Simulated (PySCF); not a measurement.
# C4H5ClFNO: a tour of settings, part 2 of 2

PySCF 2.14.0. Atoms count from 0. The steps go on from the part before.

## Step 6: J couplings: B97-2/6-31++G**

What the job is given:

```
{"job": {"kind": "j", "xc": "B97-2", "basis": "6-31++G**", "scf": {"aux": "def2-qzvpp-jkfit"}}, "charge": 0, "multiplicity": 1}
N      2.469701    -0.107533    -0.202523
C      1.170758    -0.460096    -0.131225
O      0.801143    -1.602634     0.048493
C      0.220581     0.679681    -0.290146
F      0.819871     1.847258    -0.644387
C     -1.100823     0.675859    -0.132145
C     -1.910232    -0.494790     0.279736
Cl    -2.814489    -0.064789     1.769761
H      3.169388    -0.823634    -0.104160
H      2.757138     0.843010    -0.358724
H     -1.634308     1.606754    -0.278625
H     -2.661555    -0.735565    -0.473298
H     -1.291562    -1.363035     0.499515
```

With the program's defaults for keys left out, this is: B97-2/6-31++G** indirect spin-spin coupling, non-relativistic, gas phase.

Log:

```text
final grid: 117248 points
cycle   1  E = -845.1821290828  dE =  1.305e+00  |g| = 9.173e-01  |ddm| = 5.331e+00
cycle   2  E = -844.4775169825  dE =  7.046e-01  |g| = 2.043e+00  |ddm| = 1.300e+01
cycle   3  E = -845.3403184618  dE = -8.628e-01  |g| = 2.649e-01  |ddm| = 1.080e+01
cycle   4  E = -845.3525712004  dE = -1.225e-02  |g| = 1.191e-01  |ddm| = 6.842e-01
cycle   5  E = -845.3552162197  dE = -2.645e-03  |g| = 2.514e-02  |ddm| = 2.785e-01
cycle   6  E = -845.3553732951  dE = -1.571e-04  |g| = 5.054e-03  |ddm| = 1.072e-01
cycle   7  E = -845.3553786765  dE = -5.381e-06  |g| = 1.577e-03  |ddm| = 3.257e-02
cycle   8  E = -845.3553792203  dE = -5.438e-07  |g| = 5.195e-04  |ddm| = 5.259e-03
cycle   9  E = -845.3553792747  dE = -5.436e-08  |g| = 2.010e-04  |ddm| = 2.590e-03
cycle  10  E = -845.3553792842  dE = -9.504e-09  |g| = 6.776e-05  |ddm| = 8.260e-04
cycle  11  E = -845.3553792852  dE = -1.013e-09  |g| = 2.373e-05  |ddm| = 3.449e-04
cycle  12  E = -845.3553792853  dE = -1.248e-10  |g| = 5.758e-06  |ddm| = 6.921e-05
converged SCF energy = -845.3553792853

Indirect spin-spin couplings (Hz)
  i      j    bonds     total        FC       PSO       DSO        SD
  0 N    1 C    1    -24.972   -27.681     2.904    -0.129    -0.066
  0 N    2 O    2      1.385     2.861    -2.245    -0.017     0.787
  0 N    3 C    2     -6.781    -6.800    -0.053    -0.017     0.089
  0 N    4 F    3      3.801     2.933     0.712    -0.051     0.207
  0 N    5 C    3     -1.118    -0.668    -0.285     0.032    -0.197
  0 N    8 H    1    -90.567   -88.147    -1.844    -0.345    -0.231
  0 N    9 H    1    -89.481   -87.124    -1.743    -0.374    -0.240
  0 N   10 H    4     -1.049    -1.042    -0.149     0.139     0.003
  1 C    2 O    1      6.454    -4.073    10.665    -0.138         -
  1 C    3 C    1     85.955    87.285    -1.744     0.415         -
  1 C    4 F    2     22.834    24.368    -2.535     0.165     0.836
  1 C    5 C    2      4.900     4.630     0.235     0.036         -
  1 C    6 C    3     -0.085    -0.082    -0.051     0.049         -
  1 C    8 H    2     -0.122     1.103    -0.790    -0.435         -
  1 C    9 H    2      3.137     4.351    -0.798    -0.417         -
  1 C   10 H    3      5.515     5.605     0.242    -0.332         -
  1 C   11 H    4     -1.259    -1.190     0.062    -0.131         -
  2 O    3 C    2     -3.223    -2.962    -0.259    -0.003         -
  2 O    4 F    3     -1.980    -1.039    -1.503     0.222     0.341
  2 O    5 C    3     -0.943    -0.601    -0.340    -0.002         -
  2 O    6 C    4     -3.865    -3.954     0.126    -0.036         -
  2 O    8 H    3      1.796     0.296     1.437     0.063         -
  2 O    9 H    3      0.153    -1.402     1.122     0.433         -
  2 O   10 H    4      0.544     0.561    -0.226     0.208         -
  2 O   11 H    5     -0.286    -0.326     0.011     0.030         -
  2 O   12 H    5      1.345     1.291     0.466    -0.412         -
  3 C    4 F    1   -215.457  -216.482    -2.167     1.101     2.090
  3 C    5 C    1    101.839   109.174    -7.647     0.312         -
  3 C    6 C    2      3.722     3.692    -0.012     0.042         -
  3 C    8 H    3      4.560     4.752     0.343    -0.536         -
  3 C    9 H    3     -0.356    -0.360    -0.146     0.150         -
  3 C   10 H    2     -7.990    -6.487    -1.361    -0.142         -
  3 C   11 H    3      8.301     8.381     0.112    -0.193         -
  3 C   12 H    3      2.733     2.767    -0.322     0.288         -
  4 F    5 C    2     22.807    29.578   -15.799    -0.074     9.102
  4 F    6 C    3      7.293     6.642     0.039    -0.244     0.856
  4 F    8 H    4      2.897     2.863     1.703    -1.875     0.206
  4 F    9 H    4     -0.478    -0.278    -2.516     2.082     0.233
  4 F   10 H    3     13.841    17.791    -3.373     0.329    -0.905
  4 F   11 H    4      6.178     6.030     0.966    -1.021     0.204
  4 F   12 H    4     -3.267    -1.579    -0.557    -1.056    -0.074
  5 C    6 C    1     56.401    57.505    -1.381     0.277         -
  5 C    8 H    4      0.219     0.251     0.394    -0.426         -
  5 C    9 H    4     -0.284    -0.301     0.327    -0.309         -
  5 C   10 H    1    165.909   164.893    -0.060     1.076         -
  5 C   11 H    2     -6.219    -6.184    -0.039     0.004         -
  5 C   12 H    2     -3.161    -2.901    -0.291     0.030         -
  6 C    9 H    5      0.270     0.335     0.175    -0.240         -
  6 C   10 H    2     -2.104    -1.963    -0.038    -0.103         -
  6 C   11 H    1    156.128   155.059     0.080     0.988         -
  6 C   12 H    1    163.038   162.049    -0.074     1.063         -
  8 H    9 H    2      0.740     1.684     4.736    -5.680         -
  8 H   10 H    5      0.556     1.041     1.156    -1.642         -
  8 H   11 H    6     -0.541    -0.224     0.760    -1.076         -
  8 H   12 H    6     -0.223    -0.023     0.606    -0.805         -
  9 H   10 H    5     -0.190     0.101     0.802    -1.093         -
  9 H   11 H    6     -0.480    -0.150     0.763    -1.093         -
  9 H   12 H    6     -0.373    -0.065     0.782    -1.090         -
 10 H   11 H    3      4.415     4.291     0.476    -0.352         -
 10 H   12 H    3      9.947    10.760     1.708    -2.521         -
 11 H   12 H    2    -12.282   -12.216     1.777    -1.844         -
```

It took 69 s on 1 thread of Arm Neoverse N1, shared host; peak memory 0.8 GiB.

This basis has no tight s functions, so the Fermi-contact terms are rough.

In short: J(C3,F4) -215.5 Hz, J(C5,H10) 165.9 Hz, J(C6,H11) 159.6 Hz (means over like pairs).

## Step 7: Side by side: NMR shifts

Shifts (ppm) of some atoms, chosen among heavy atoms and hydrogens apart, with basis size and wall time:

| run | C1 | C5 | H10 | H8 | N0 | O2 | F4 | functions | time |
| --- | --- | --- | --- | --- | --- | --- | --- | --- | --- |
| PBE0/pcSseg-1 | 163.7 | 128.8 | 6.21 | 4.84 | 114.5 | 397.7 | -131.4 | 168 | 37 s |
| HF/aug-pcSseg-1 | 173.3 | 136.2 | 6.57 | 5.37 | 92.4 | 355.9 | -123.2 | 260 | 42 s |
| BHandHLYP/pcSseg-1 | 168.7 | 133.3 | 6.34 | 4.95 | 110.9 | 397.2 | -128.5 | 168 | 40 s |

## Step 8: Run by run: spin-spin couplings

Couplings (Hz), each a mean over the pairs like the one named, with basis size and wall time:

| run | C3–F4 | C5–H10 | C6–H11 | C3–C5 | N0–H8 | N0–H9 | C1–C3 | functions | time |
| --- | --- | --- | --- | --- | --- | --- | --- | --- | --- |
| PBE0/6-31++G** | -230.0 | 175.1 | 167.9 | 109.8 | -94.0 | -92.8 | 91.3 | 178 | 69 s |
| B97-2/6-31++G** | -215.5 | 165.9 | 159.6 | 101.8 | -90.6 | -89.5 | 86.0 | 178 | 69 s |

## Step 9: Summary of results

This closing draws on all 2 parts.

| quantity | value |
| --- | --- |
| ¹³C shifts against TMS (PBE0/pcSseg-1) | 163.7, 159.4, 128.8, 44.3 ppm |
| ¹H shifts against TMS (PBE0/pcSseg-1, means over atoms taken as alike) | 6.21, 5.93, 5.28, 4.84 ppm |
| ¹⁵N shifts against NH3 (PBE0/pcSseg-1) | 114.5 ppm |
| ¹⁷O shifts against H2O (PBE0/pcSseg-1) | 397.7 ppm |
| ¹⁹F shifts against CFCl3 (PBE0/pcSseg-1) | -131.4 ppm |
| ³⁵Cl shifts against HCl (PBE0/pcSseg-1) | 117 ppm |
| largest coupling of the table (PBE0/6-31++G**) | ¹J(C,F) C3–F4, -230.0 Hz |
| range of the shift of O2 | 355.9 to 397.7 ppm |
| range of J(C3,F4), mean over like pairs | -230.0 to -215.5 Hz |

What this shows: Single values in the summary come from the first run of each kind that ended normally (PBE0/pcSseg-1; PBE0/6-31++G**), which need not be the best level. H10 (hydrogen on a β carbon of a C=C–C=O unit) lies farthest downfield among hydrogen, at 6.21 ppm; attached to an sp2 carbon and in the plane of the double bond. At PBE0/pcSseg-1: The widest tensor belongs to O2: span 654 ppm, with a paramagnetic part of -465 ppm. Of the pairs tabulated at PBE0/6-31++G**, C3–F4 couples most strongly (-230.0 Hz; Fermi contact -229.9 Hz). Couplings across rotatable bonds belong to this one conformer; where others are populated, the observed values are averages. Among the atoms with a shift in every run: Across the 3 runs the shift of O2 moves most, between 355.9 (HF/aug-pcSseg-1) and 397.7 ppm (PBE0/pcSseg-1). Part of that comes from the computed reference. The coupling C3–F4, as a mean over pairs of its kind, runs from -230.0 Hz (PBE0/6-31++G**) to -215.5 Hz (B97-2/6-31++G**). Couplings from bases without tight functions are rough.
